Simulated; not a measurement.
# MoWN2: under pressure, part 3 of 4

This session takes MoWN2 and sets out to follow cell and modes under pressure.

DFT PBE, scalar-relativistic, plane waves, PAW. This is a trial structure built by rule; it need not be a known or stable form of this composition.

**5. The cell under 10 GPa**

What is minimised here is the enthalpy; the energy can go up as the cell is squeezed.

input.yaml

```yaml
crystal:
  lattice:
    - [1.6137871315, 0.9317204348, 4.5038012186]
    - [-1.6137871315, 0.9317204348, 4.5038012186]
    - [0.0, -1.8634408696, 4.5038012186]
  atoms:
    - { symbol: Mo, position: [0.5, 0.5, 0.5] }
    - { symbol: W, position: [0.0, 0.0, 0.0] }
    - { symbol: "N", position: [0.7473155486, 0.7473155486, 0.7473155486] }
    - { symbol: "N", position: [0.2526844514, 0.2526844514, 0.2526844514] }
basis:
  ecutwfc: 420
kpoints:
  mp_grid: { grid: [18, 18, 18] }
hamiltonian:
  xc: pbe
scf:
  occupations: { method: fermi_dirac, width: 0.15 }
output:
  forces: true
  stress: true
  eigenvalues: true
relax:
  adjacent_minimum: "off"
  f_tol: 0.001
  max_steps: 60
  cell: { stress_tol: 0.02, p_target: 10.0 }
```

Run with:

```sh
$ dft run input.yaml --threads 1 --pin off --max-ram 3072MiB --backend cpu --events-out ev --progress --plain --runs-dir out
```

The program printed:

```text
Warning: RAYON_NUM_THREADS=1 ignored (pool sized by the plan → 1); use --threads N
basis.fft_grid_basis auto: the FFT boxes are laid along the combinations [[1, 0, -1], [0, 1, -1], [0, 0, 1]] of the cell's own vectors, 3.228, 3.228 and 4.874 Å long. The dense box has 24×24×36 points. Along the cell's own vectors, as sized, it would have 36×36×36, 2.25 times as many. Of the 12 symmetry operations that the crystal satisfies within crystal.symmetry.tolerance (time reversal apart; of a slab, those that keep its plane) the dense box along the cell's own vectors carries 12, and the one as laid loses 8 of those. basis.fft_grid_basis: typed keeps the cell's own vectors: state it where this run's energies or levels are differenced outside the engine with another run's, or held beside a run that keeps those vectors.
band count auto-derived: 24 (N_el = 38.0; filled up to band 19; 23 by the electrons, moments and atoms)
Engine: dft, x86_64-unknown-linux-gnu
Pseudopotentials: kind: paw
Pseudopotential: Mo, paw, valence charge 14, recommended cutoff 420 eV (normal), Mo.paw
Pseudopotential: W, paw, valence charge 14, recommended cutoff 420 eV (normal), W.paw
Pseudopotential: N, paw, valence charge 5, recommended cutoff 420 eV (normal), N.paw
Functional definition: PBE
  parameter kappa = 0.804
  parameter beta = 0.06672455060314922
  exchange = pbe_x(kappa = kappa, mu = beta*pi^2/3)
  correlation = pbe_c(beta = beta)
Crystal: 4 atoms, lattice volume = 40.631 Å³
Basis set: ecut = 420 eV, 819 PW (Γ), FFT grids on a1−a3, a2−a3, a3, exchange–correlation on 48×48×72 points (8 copies of the dense FFT grid, shifted against one another)
Bands: 24, of which v1, the nominal top of the filled ones, is band 19 counted from 1 (18 counted from 0)
Symmetry: 12 space group operations
Space group: R-3m (ITA 166), of the structure as read, at distance tolerance 3.4e-5 Å
k-points: 580 of 5832
Non-local potential: Mo, projectors of the file, l = 0: 3, l = 1: 2, l = 2: 2, l = 3: 1
Non-local potential: W, projectors of the file, l = 0: 3, l = 1: 2, l = 2: 2, l = 3: 1
Non-local potential: N, projectors of the file, l = 0: 2, l = 1: 2, l = 2: 1
PAW form: soft (Blöchl's): semilocal exchange-correlation on the pseudo side does not see the compensation charge
PAW one-centre angular grid: Mo, 590 points (default); XC on 64 Gauss nodes
PAW one-centre angular grid: W, 590 points (default); XC on 64 Gauss nodes
PAW one-centre angular grid: N, 110 points (default); XC on 64 Gauss nodes
Initial density: superposition of atomic densities (neutral atoms: chi_scale 0, normalization atom), corrected by the library's trained network
Initial wavefunctions: pseudopotential atomic-orbital guess
Functional: x = pbe(κ = 0.804, μ = 0.2195149727645171), c = pbe(β = 0.06672455060314922)
SCF iter   1: F=—  HF=-16108.491388 eV  |F-HF|=—  |Δ(HF+E_count)|=         —  Δρ=8.62e-3  dr2=3.04e-2  ethr=1.77e-3  ⟨swp⟩=5.1  Hψ=137978  notcnv=0  defer=14
automatic band count: the SCF goes on with 29 bands, as 24 were too few: the levels above may hold too much charge
preconditioner: auto → Kerker (q_TF=auto, 2.698 Å⁻¹)  [metal: Δε(μ)=0.002 eV  Ē_g=11.631 eV  σ=0.150 eV  W_gap=0.00  n_scr=14 (ndim 8)  ℏωp=27.3 eV  f_vac=0.000  D(μ)=2.99/eV (n_scr^D=28)]
SCF iter   2: F=—  HF=-16108.490738 eV  |F-HF|=—  |Δ(HF+E_count)|=   6.50e-4  Δρ=4.61e-3  dr2=9.25e-3  ethr=7.99e-5  ⟨swp⟩=1.0  Hψ=21461  notcnv=0  defer=14
SCF iter   3: F=—  HF=-16108.490602 eV  |F-HF|=—  |Δ(HF+E_count)|=   1.36e-4  Δρ=4.49e-4  dr2=9.70e-5  ethr=2.43e-5  ⟨swp⟩=1.0  Hψ=16422  notcnv=0  defer=14
SCF iter   4: F=—  HF=-16108.490597 eV  |F-HF|=—  |Δ(HF+E_count)|=   5.69e-6  Δρ=1.07e-4  dr2=5.80e-6  ethr=2.55e-7  ⟨swp⟩=2.3  Hψ=21072  notcnv=0  defer=14
SCF iter   5: F=—  HF=-16108.490596 eV  |F-HF|=—  |Δ(HF+E_count)|=   5.30e-7  Δρ=2.63e-5  dr2=2.07e-7  ethr=1.53e-8  ⟨swp⟩=1.8  Hψ=19152  notcnv=0  defer=14
SCF iter   6: F=-16108.490596 eV  HF=-16108.490596 eV  |F-HF|=4.19e-9  |Δ(HF+E_count)|=   6.15e-9  Δρ=4.59e-6  dr2=9.70e-9  ethr=2.63e-10  ⟨swp⟩=6.9  Hψ=63300  notcnv=0
SCF 1 converged in 6 iterations: F = -16108.490596 eV  dr2 = 9.70e-9
relax step   1: F+E_penalty+E_count = -16108.49059611 eV  Δ(F+E_penalty+E_count) = +0.000e0 eV  max|allowed force component| = 5.325e-5 eV/Å  Δτ_max = 0.0000 Å  P = +3.000 GPa  Ω = 40.631 Å³  (6 SCF iters, dr2 threshold 1.00e-7 eV, accepted)
Crystal: 4 atoms, lattice volume = 39.552 Å³
Basis set: ecut = 420 eV, 789 PW (Γ), FFT grids on a1−a3, a2−a3, a3, exchange–correlation on 48×48×72 points (8 copies of the dense FFT grid, shifted against one another)
Bands: 29, of which v1, the nominal top of the filled ones, is band 19 counted from 1 (18 counted from 0)
Initial density: handed on by an earlier stage of this run
Initial wavefunctions: those handed on with the density
iter 1 solved again at ethr=6.16e-5 eV; its pass at ethr=3.10e-3 eV (dr2=2.34e-2 eV) is discarded
SCF iter   1: F=—  HF=-16108.444276 eV  |F-HF|=—  |Δ(HF+E_count)|=         —  Δρ=6.78e-3  dr2=2.34e-2  ethr=6.16e-5  ⟨swp⟩=1.1  Hψ=76903  notcnv=0
preconditioner: auto → Kerker (q_TF=auto, 2.710 Å⁻¹)  [metal: Δε(μ)=0.002 eV  Ē_g=11.933 eV  σ=0.150 eV  W_gap=0.00  n_scr=14 (ndim 8)  ℏωp=27.7 eV  f_vac=0.000  D(μ)=2.83/eV (n_scr^D=28)]
SCF iter   2: F=—  HF=-16108.441550 eV  |F-HF|=—  |Δ(HF+E_count)|=   2.73e-3  Δρ=3.54e-3  dr2=6.99e-3  ethr=6.15e-5  ⟨swp⟩=1.0  Hψ=16820  notcnv=0
SCF iter   3: F=—  HF=-16108.440401 eV  |F-HF|=—  |Δ(HF+E_count)|=   1.15e-3  Δρ=4.71e-4  dr2=8.31e-5  ethr=1.84e-5  ⟨swp⟩=1.0  Hψ=16840  notcnv=0
SCF iter   4: F=—  HF=-16108.440389 eV  |F-HF|=—  |Δ(HF+E_count)|=   1.23e-5  Δρ=5.35e-5  dr2=1.20e-6  ethr=2.19e-7  ⟨swp⟩=2.4  Hψ=21883  notcnv=0
iter 5 did not close the SCF: its close was put off for the readings that it lacked (scf_convergence_deferred on its scf_iter line)
SCF iter   5: F=-16108.440389 eV  HF=-16108.440389 eV  |F-HF|=2.13e-8  |Δ(HF+E_count)|=   2.80e-8  Δρ=1.38e-5  dr2=6.51e-8  ethr=3.17e-9  ⟨swp⟩=1.7  Hψ=19489  notcnv=0
SCF iter   6: F=-16108.440389 eV  HF=-16108.440389 eV  |F-HF|=1.55e-9  |Δ(HF+E_count)|=   3.63e-9  Δρ=2.78e-6  dr2=3.74e-9  ethr=1.71e-10  ⟨swp⟩=2.2  Hψ=53074  notcnv=0
the search or the solves at the SCF's close seem to have found levels that the self-consistency loop had missed (the run counts 1). By its estimate they hold under 1e-12 electrons; where the run keeps them, the occupations were computed again with them
SCF 2 converged in 6 iterations: F = -16108.440389 eV  dr2 = 3.74e-9
relax step   2: F+E_penalty+E_count = -16108.44038899 eV  Δ(F+E_penalty+E_count) = +5.021e-2 eV  max|allowed force component| = 4.780e-2 eV/Å  Δτ_max = 0.0013 Å  P = +12.969 GPa  Ω = 39.552 Å³  energy of the carried Pulay correction = +3.369e-3 eV  (6 SCF iters, dr2 threshold 4.00e-7 eV, accepted)
Crystal: 4 atoms, lattice volume = 39.873 Å³
iter 1 solved again at ethr=7.21e-6 eV; its pass at ethr=3.10e-3 eV (dr2=2.74e-3 eV) is discarded
SCF iter   1: F=—  HF=-16108.463146 eV  |F-HF|=—  |Δ(HF+E_count)|=         —  Δρ=2.21e-3  dr2=2.72e-3  ethr=7.21e-6  ⟨swp⟩=2.0  Hψ=76706  notcnv=0
preconditioner: auto → Kerker (q_TF=auto, 2.707 Å⁻¹)  [metal: Δε(μ)=0.006 eV  Ē_g=11.825 eV  σ=0.150 eV  W_gap=0.01  n_scr=14 (ndim 8)  ℏωp=27.6 eV  f_vac=0.000  D(μ)=2.90/eV (n_scr^D=28)]
SCF iter   2: F=—  HF=-16108.462872 eV  |F-HF|=—  |Δ(HF+E_count)|=   2.74e-4  Δρ=1.14e-3  dr2=8.00e-4  ethr=7.15e-6  ⟨swp⟩=1.0  Hψ=16820  notcnv=0
SCF iter   3: F=—  HF=-16108.462753 eV  |F-HF|=—  |Δ(HF+E_count)|=   1.19e-4  Δρ=1.60e-4  dr2=1.41e-5  ethr=2.10e-6  ⟨swp⟩=1.0  Hψ=16820  notcnv=0
SCF iter   4: F=—  HF=-16108.462751 eV  |F-HF|=—  |Δ(HF+E_count)|=   1.99e-6  Δρ=2.38e-5  dr2=2.29e-7  ethr=3.71e-8  ⟨swp⟩=1.3  Hψ=17044  notcnv=0
iter 5 did not close the SCF: its close was put off for the readings that it lacked (scf_convergence_deferred on its scf_iter line)
SCF iter   5: F=-16108.462751 eV  HF=-16108.462751 eV  |F-HF|=1.95e-8  |Δ(HF+E_count)|=   4.94e-8  Δρ=8.48e-6  dr2=2.93e-8  ethr=6.03e-10  ⟨swp⟩=2.0  Hψ=22572  notcnv=0
SCF iter   6: F=-16108.462751 eV  HF=-16108.462751 eV  |F-HF|=3.62e-10  |Δ(HF+E_count)|=   5.31e-9  Δρ=1.47e-6  dr2=8.45e-10  ethr=7.71e-11  ⟨swp⟩=1.9  Hψ=46302  notcnv=0
SCF 3 converged in 6 iterations: F = -16108.462751 eV  dr2 = 8.45e-10
relax step   3: F+E_penalty+E_count = -16108.46275087 eV  Δ(F+E_penalty+E_count) = -2.236e-2 eV  max|allowed force component| = 1.757e-2 eV/Å  Δτ_max = 0.0009 Å  P = +9.887 GPa  Ω = 39.873 Å³  energy of the carried Pulay correction = +2.359e-3 eV  (6 SCF iters, dr2 threshold 4.00e-7 eV, accepted)
[... 13 lines left out ...]
relax step   4: F+E_penalty+E_count = -16108.46214813 eV  Δ(F+E_penalty+E_count) = +6.027e-4 eV  max|allowed force component| = 1.040e-2 eV/Å  Δτ_max = 0.0006 Å  P = +9.985 GPa  Ω = 39.863 Å³  energy of the carried Pulay correction = +2.393e-3 eV  (6 SCF iters, dr2 threshold 4.76e-8 eV, accepted)
[... 12 lines left out ...]
relax step   5: F+E_penalty+E_count = -16108.46198087 eV  Δ(F+E_penalty+E_count) = +1.673e-4 eV  max|allowed force component| = 2.116e-4 eV/Å  Δτ_max = 0.0008 Å  P = +10.001 GPa  Ω = 39.860 Å³  energy of the carried Pulay correction = +2.402e-3 eV  (6 SCF iters, dr2 threshold 6.76e-9 eV, accepted)
[... 16 lines left out ...]
relax step   6: F+E_penalty+E_count = -16108.45980031 eV  Δ(F+E_penalty+E_count) = +2.181e-3 eV  max|allowed force component| = 2.072e-4 eV/Å  Δτ_max = 0.0000 Å  P = +9.922 GPa  Ω = 39.860 Å³  stress off target by 9.39e-2 GPa  SCF on the basis re-selected at this cell (its energy is not comparable with the rows above)  (9 SCF iters)
[... 14 lines left out ...]
relax step   7: F+E_penalty+E_count = -16108.45929911 eV  Δ(F+E_penalty+E_count) = +5.012e-4 eV  max|allowed force component| = 9.097e-5 eV/Å  Δτ_max = 0.0001 Å  P = +9.999 GPa  Ω = 39.851 Å³  energy of the carried Pulay correction = +2.651e-5 eV  (6 SCF iters, dr2 threshold 2.20e-8 eV, accepted)
iter 1 solved again at ethr=2.93e-8 eV; its pass at ethr=3.10e-3 eV (dr2=1.11e-5 eV) is discarded
SCF iter   1: F=—  HF=-16108.459272 eV  |F-HF|=—  |Δ(HF+E_count)|=         —  Δρ=1.76e-6  dr2=3.30e-10  ethr=2.93e-8  ⟨swp⟩=2.8  Hψ=113509  notcnv=0
eigensolver tolerance schedule: the retry pair's looser diagonalisation over-reported the residual by 33740.84 of it (diagonalisation noise at 0.47 of the residual, at the tolerance the schedule requests for it); recorded, not acted on — ethr = c·dr2/N_el stays at c = 1.0e-1
SCF iter   2: F=—  HF=-16108.459273 eV  |F-HF|=—  |Δ(HF+E_count)|=   3.92e-7  Δρ=8.27e-7  dr2=3.57e-11  ethr=1.00e-12  ⟨swp⟩=3.8  Hψ=38061  notcnv=0
SCF iter   3: F=—  HF=-16108.459273 eV  |F-HF|=—  |Δ(HF+E_count)|=  8.37e-11  Δρ=3.97e-7  dr2=9.65e-12  ethr=1.00e-12  ⟨swp⟩=1.0  Hψ=16820  notcnv=0
iter 4 did not close the SCF: its close was put off for the readings that it lacked (scf_convergence_deferred on its scf_iter line)
SCF iter   4: F=-16108.459273 eV  HF=-16108.459273 eV  |F-HF|=1.82e-12  |Δ(HF+E_count)|=  2.55e-11  Δρ=2.90e-8  dr2=2.98e-13  ethr=1.00e-12  ⟨swp⟩=1.0  Hψ=16820  notcnv=0
iter 5 did not close the SCF: its close was put off for the readings that it lacked (scf_convergence_deferred on its scf_iter line)
SCF iter   5: F=-16108.459273 eV  HF=-16108.459273 eV  |F-HF|=3.64e-12  |Δ(HF+E_count)|=    0.00e0  Δρ=9.67e-9  dr2=3.75e-14  ethr=1.00e-12  ⟨swp⟩=1.0  Hψ=16820  notcnv=0
iter 6 did not close the SCF: its close was put off for the readings that it lacked (scf_convergence_deferred on its scf_iter line)
SCF iter   6: F=-16108.459273 eV  HF=-16108.459273 eV  |F-HF|=1.82e-12  |Δ(HF+E_count)|=  1.82e-12  Δρ=2.18e-9  dr2=1.60e-15  ethr=1.00e-12  ⟨swp⟩=1.0  Hψ=16820  notcnv=0
iter 7 did not close the SCF: its close was put off for the readings that it lacked (scf_convergence_deferred on its scf_iter line)
SCF iter   7: F=-16108.459273 eV  HF=-16108.459273 eV  |F-HF|=1.82e-12  |Δ(HF+E_count)|=  1.82e-12  Δρ=5.14e-10  dr2=9.42e-17  ethr=1.00e-12  ⟨swp⟩=1.0  Hψ=16820  notcnv=0
SCF iter   8: F=-16108.459273 eV  HF=-16108.459273 eV  |F-HF|=1.82e-12  |Δ(HF+E_count)|=  5.46e-12  Δρ=4.10e-11  dr2=6.70e-19  ethr=1.00e-12  ⟨swp⟩=1.4  Hψ=36483  notcnv=0
SCF 8 converged in 8 iterations: F = -16108.459273 eV  dr2 = 6.70e-19
relax step   8: F+E_penalty+E_count = -16108.45927265 eV  Δ(F+E_penalty+E_count) = +2.646e-5 eV  max|allowed force component| = 8.957e-5 eV/Å  Δτ_max = 0.0000 Å  P = +9.999 GPa  Ω = 39.851 Å³  stress off target by 3.29e-3 GPa  SCF on the basis re-selected at this cell (its energy is not comparable with the rows above)  (8 SCF iters)
basis re-selected at this cell: Δ(F+E_penalty+E_count) = +2.646e-5 eV, ΔP = -0.001 GPa vs the last step (what re-selecting the basis moved, of the pressure what is left beyond the Pulay correction that the steps carried, after the strain that the cell walked since its last selection, with what the two solves' SCF thresholds leave and, on support functions, any second-order correction that the steps lacked; it is no measure of the basis error at this ecutwfc). This SCF's stress stands 3.29e-3 GPa from its target on what of the cell is left free (relax.cell.stress_tol is 2.00e-2 GPa) and its largest allowed force component is 8.96e-5 eV/Å (relax.f_tol is 1.00e-3 eV/Å): within both
SCF converged after 8 iterations
Free energy (F): -16108.459273 eV
Harris-Foulkes:  -16108.459273 eV  (|F-HF|=1.82e-12)
Internal energy: -16108.247925 eV  (E = F + TS)
E sigma→0 (E₀):  -16108.353599 eV
Entropy (-TS):   -0.211348 eV (-52.837 meV/atom)
Fermi energy:    22.319720 eV
--- Per-component energies (eV) ---
  E_band       = -40.072469
  E_kinetic    = 1163.027333
  E_local      = -1518.947695  (includes V_loc(G=0)·N_el)
  E_nonlocal   = 235.494163
  E_hartree    = 505.887793
  E_xc         = -572.710794
  E_vxc        = -623.668222  (∫ρ·V_xc dr)
  E_paw        = -12018.863331  (= ΣΔE_a)
  E_vpaw       = -307.753832  (= ΣTr[D̂ρ^β])
  E_aug_tail   = 0.000197  (compensation charges beyond the density's cutoff)
  E_ewald      = -3902.135591
  E_smearing   = -0.211348  (= −TS)
  E_closure    = 0.000000  (closes the sum)
  Σ components = -16108.459273   (vs F -16108.459273, Δ=0.00e0)
--- Forces (eV/Å), atoms counted from 1 ---
  atom   1  Mo    -0.00000000     0.00000000     0.00000000
  atom   2  W     -0.00000000     0.00000000    -0.00000000
  atom   3  N     -0.00000000    -0.00000000    -0.00008957
  atom   4  N      0.00000000     0.00000000     0.00008957
  max |Σ_I F_I| component: 2.31e-18 eV/Å
--- Stress (GPa, compression-positive) ---
        9.999922       0.000000      -0.000000
        0.000000       9.999922      -0.000000
       -0.000000      -0.000000       9.996712
  P = ⅓ Tr σ = 9.9989 GPa (99.989 kbar)
--- Band table (eV; the first three rows and the last of 580) ---
  k-point 0: bands = ["-53.0209", "-39.6827", "-17.3968", "-17.2289", "-17.2289", "-13.8096", "-13.6861", "-13.6861", "3.7592", "7.1705", "12.3524", "13.8247", "13.8247", "18.6961", "18.6961", "18.7527", "18.7527", "19.5413", "20.9560", "21.7678", "21.7678", "24.1372", "24.1372", "24.3645", "26.0125", "26.4566", "29.6439", "29.6439", "32.8261"]
  k-point 1: bands = ["-53.0204", "-39.6816", "-17.3932", "-17.2399", "-17.2314", "-13.8100", "-13.6987", "-13.6889", "3.8210", "7.0959", "12.4310", "13.8675", "13.9394", "18.0652", "18.1825", "18.7909", "19.3053", "19.5418", "21.0638", "21.8451", "22.2633", "23.8792", "24.0714", "24.3069", "26.1383", "26.7908", "29.5005", "29.5795", "32.9582"]
  k-point 2: bands = ["-53.0190", "-39.6785", "-17.3829", "-17.2713", "-17.2383", "-13.8110", "-13.7347", "-13.6970", "3.9996", "6.9004", "12.6455", "13.9920", "14.2564", "17.2080", "17.6944", "18.1934", "19.7839", "19.9036", "21.3594", "22.0765", "23.1662", "23.3964", "23.8931", "24.1512", "26.5605", "27.3308", "29.2898", "29.4036", "33.3403"]
  k-point 579: bands = ["-53.0208", "-39.6836", "-17.3399", "-17.2276", "-17.2276", "-13.9063", "-13.6899", "-13.6899", "4.8972", "5.6129", "15.1468", "15.1468", "15.4860", "15.7560", "15.7560", "15.9044", "20.8205", "20.8205", "20.8935", "20.8935", "20.9365", "21.1945", "25.6264", "25.6264", "26.8266", "26.8266", "28.5473", "28.6360", "36.0762"]
--- Relaxed structure (6 steps of the walk, 6 accepted, 2 SCFs on fresh bases) ---
  F+E_penalty+E_count = -16108.45927265 eV   max|allowed force component| = 8.957e-5 eV/Å   (the final SCF, on the basis selected at the relaxed cell)
  cell:  # Å, volume = 39.8513 Å³
    - [1.6055211357810941, 0.9269480599328481, 4.46293144630825]
    - [-1.6055211357810941, 0.9269480599328481, 4.46293144630825]
    - [-2.3662086742280104e-18, -1.8538961198656962, 4.46293144630825]
  atoms:
    - { symbol: Mo, position: [0.49999999999999994, 0.49999999999999994, 0.49999999999999994] }
    - { symbol: W, position: [4.0121744568710085e-21, 4.0121744568711695e-21, 4.01217445687101e-21] }
    - { symbol: N, position: [0.7475863766903096, 0.7475863766903096, 0.7475863766903096] }
    - { symbol: N, position: [0.25241362330969025, 0.25241362330969025, 0.25241362330969025] }
```

It took 2.7 min on 1 thread of Intel Xeon Platinum 8488C (Sapphire Rapids), shared host; peak memory 0.86 GiB.

Relaxation path:

| step | energy from step 1 (eV/cell) | largest force component (eV/Å) | pressure (GPa) | volume (Å³) |
| --- | --- | --- | --- | --- |
| 1 | 0.0000 | 0.0001 | 3.00 | 40.63 |
| 2 | 0.0502 | 0.0478 | 12.97 | 39.55 |
| 3 | 0.0278 | 0.0176 | 9.89 | 39.87 |
| 4 | 0.0284 | 0.0104 | 9.99 | 39.86 |
| 5 | 0.0286 | 0.0002 | 10.00 | 39.86 |
| 6 | 0.0308 | 0.0002 | 9.92 | 39.86 |
| 7 | 0.0313 | 0.0001 | 10.00 | 39.85 |
| 8 | 0.0313 | 0.0001 | 10.00 | 39.85 |

Step 1 is the start. Steps 6, 8 each repeat the geometry before them on a plane-wave basis chosen anew, so the energy can jump there without any move.

Lengths and angles in the start's conventional setting:

«Before» is this run's own start.

|  | before | after | change |
| --- | --- | --- | --- |
| a (Å) | 3.228 | 3.211 | -0.5 % |
| b (Å) | 3.228 | 3.211 | -0.5 % |
| c (Å) | 13.511 | 13.389 | -0.9 % |
| volume (Å³/atom) | 10.16 | 9.96 | -1.9 % |
| shortest distance (Å) | 2.159 | 2.147 | -0.5 % |
| space group (0.01 Å) | R-3m | R-3m | same |

The run keeps the 12 symmetry operations of the start, so it could not have lowered the symmetry.

**6. Changing settings: dispersion d3bjatm**

input.yaml

```yaml
crystal:
  lattice:
    - [1.6055211358, 0.9269480599, 4.4629314463]
    - [-1.6055211358, 0.9269480599, 4.4629314463]
    - [0.0, -1.8538961199, 4.4629314463]
  atoms:
    - { symbol: Mo, position: [0.5, 0.5, 0.5] }
    - { symbol: W, position: [0.0, 0.0, 0.0] }
    - { symbol: "N", position: [0.7475863767, 0.7475863767, 0.7475863767] }
    - { symbol: "N", position: [0.2524136233, 0.2524136233, 0.2524136233] }
basis:
  ecutwfc: 420
kpoints:
  mp_grid: { grid: [18, 18, 18] }
hamiltonian:
  xc: pbe
  dispersion: d3bjatm
scf:
  occupations: { method: fermi_dirac, width: 0.15 }
output:
  forces: true
  eigenvalues: true
  stress: true
```

Run with:

```sh
$ dft run input.yaml --threads 1 --pin off --max-ram 3072MiB --backend cpu --events-out ev --progress --plain --runs-dir out
```

The program printed, shortened:

```text
Warning: RAYON_NUM_THREADS=1 ignored (pool sized by the plan → 1); use --threads N
[...]
band count auto-derived: 24 (N_el = 38.0; filled up to band 19; 23 by the electrons, moments and atoms)
[...]
[... 3 set-up lines as earlier in the session ...]
[...]
--- Forces (eV/Å), atoms counted from 1 ---
  atom   1  Mo     0.00000000     0.00000000     0.00000000
  atom   2  W     -0.00000000     0.00000000     0.00000000
  atom   3  N      0.00000000    -0.00000000     0.00032241
  atom   4  N      0.00000000     0.00000000    -0.00032241
[...]
--- Stress (GPa, compression-positive) ---
        3.765333       0.000000       0.000000
        0.000000       3.765333      -0.000000
        0.000000      -0.000000       3.795395
  P = ⅓ Tr σ = 3.7754 GPa (37.754 kbar)
--- Band table (eV; the first three rows and the last of 580) ---
[...]
```

Wall time 21 s (1 thread of Intel Xeon Platinum 8488C (Sapphire Rapids), shared host); peak memory 0.8 GiB.

| run | ending | energy change | pressure (GPa) | gap (eV) | force (eV/Å) | cycles | time |
| --- | --- | --- | --- | --- | --- | --- | --- |
| step 5 | converged | 0 | 10.0 | 0.00 | 0.00 | 53 | 2.7 min |
| variant | converged | -423.4 meV/atom (offset of the dispersion model) | 3.8 | 0.00 | 0.00 | 6 | 21 s |

Changing the dispersion term moves the energy by -423.4 meV/atom, and the pressure goes from 10.0 to 3.8 GPa. The dispersion term adds attraction between atoms and pulls the pressure down.

(Continued in part 4 of 4.)
